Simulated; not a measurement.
A first try at a polarisability from point charges of C2H6GeS, SMILES [GeH3][CH]1CS1, using the DFT code, driven from Python.

The script, `c2h6ges_field.py`:
```python
"""Response of C2H6GeS to a pair of distant point charges."""

import logging
import sys

import dft as az
import numpy as np

logging.basicConfig(stream=sys.stdout, format="%(levelname)s:%(name)s:%(message)s")
logger = logging.getLogger("run")
logger.setLevel(logging.INFO)


def main() -> None:
    geometry_ang = [
        ("Ge", (-0.7805, 1.0853, 0.2896)),
        ("C", (0.0469, -0.3197, -0.69)),
        ("C", (1.0274, -1.0417, 0.0681)),
        ("S", (-0.4476, -1.9583, -0.1207)),
        ("H", (-2.2152, 1.3924, -0.374)),
        ("H", (-1.0112, 0.7494, 1.7641)),
        ("H", (0.0674, 2.4121, 0.1908)),
        ("H", (0.2674, -0.2283, -1.7891)),
        ("H", (1.2373, -0.6783, 1.1643)),
        ("H", (1.8912, -1.4641, -0.5004)),
    ]
    c2h6ges = az.Crystal.molecule()
    for symbol, xyz in geometry_ang:
        c2h6ges = c2h6ges.atom(symbol, xyz)

    job = (
        c2h6ges.calculation()
        .basis(gaussian="def2-SVPD")  # the orbital basis, by name
        .functional("b3lyp")
        .kpoints(2, 2, 2)  # the mesh must be finer for metals
        .forces()  # minus the gradient of the free energy
    )
    # charges +q and -q at -R and +R make a nearly even field 2 k q / R^2 at the centre
    centre = np.mean([site.position_ang for site in c2h6ges.cartesian_sites], axis=0)
    field = 2 * 14.399645 * 3.0 / 40.0 ** 2


    def dipole(axis, sign):
        arm = 40.0 * np.eye(3)[axis]
        pair = [{"charge": sign * 3.0, "position_ang": (centre - arm).tolist()}, {"charge": -sign * 3.0, "position_ang": (centre + arm).tolist()}]
        deck = job.input().set(az.key.basis.gaussian.point_charges, pair)
        return np.array(az.Session.from_dict(deck).plan().execute().report["charge_distribution"]["dipole_moment_e_ang"])


    logger.info(f"field {field:.4f} V/A")
    alpha = np.array([(dipole(axis, 1) - dipole(axis, -1)) / (2 * field) * 14.399645 for axis in range(3)])
    logger.info("polarisability tensor (A^3)")
    print(np.array2string(alpha, precision=3, suppress_small=True))
    logger.info(f"mean {np.trace(alpha) / 3:.3f} A^3 = {np.trace(alpha) / 3 / 0.14818471:.2f} bohr^3")


if __name__ == "__main__":
    main()
```

```console
$ python c2h6ges_field.py
INFO:run:field 0.0540 V/A
Traceback (most recent call last):
  File "c2h6ges_field.py", line 58, in <module>
    main()
    ~~~~^^
  File "c2h6ges_field.py", line 51, in main
    alpha = np.array([(dipole(axis, 1) - dipole(axis, -1)) / (2 * field) * 14.399645 for axis in range(3)])
                       ~~~~~~^^^^^^^^^
  File "c2h6ges_field.py", line 47, in dipole
    return np.array(az.Session.from_dict(deck).plan().execute().report["charge_distribution"]["dipole_moment_e_ang"])
                    ~~~~~~~~~~~~~~~~~~~~^^^^^^
dft.RefusalError: invalid value for `basis.gaussian`: such a run doesn't read kpoints; remove what it names
$ echo $?
1
```

Find the fault and give the corrected script.

The fault: a molecule in a Gaussian basis takes no k-points. Mended:

```diff
--- before
+++ after
@@ -34,3 +34,2 @@
         .functional("b3lyp")
-        .kpoints(2, 2, 2)  # the mesh must be finer for metals
         .forces()  # minus the gradient of the free energy
```

After the fix:

```console
$ python c2h6ges_field.py
INFO:run:field 0.0540 V/A
INFO:run:polarisability tensor (A^3)
[[10.726 -0.155 -0.017]
 [-0.138 13.304  0.295]
 [-0.023  0.29   9.758]]
INFO:run:mean 11.263 A^3 = 76.00 bohr^3
```

Notes:
- The geometry is a force-field or estimated start, not a minimum of this method, and the basis set is short of its limit. The field of two point charges is only nearly even.
- b3lyp holds the VWN-RPA fit, as in Gaussian; the form of ORCA and Turbomole is b3lyp5.
- Hardware and time: 63 s on 1 thread of Arm Neoverse V1, with other jobs on the host, peak memory 0.47 GiB.
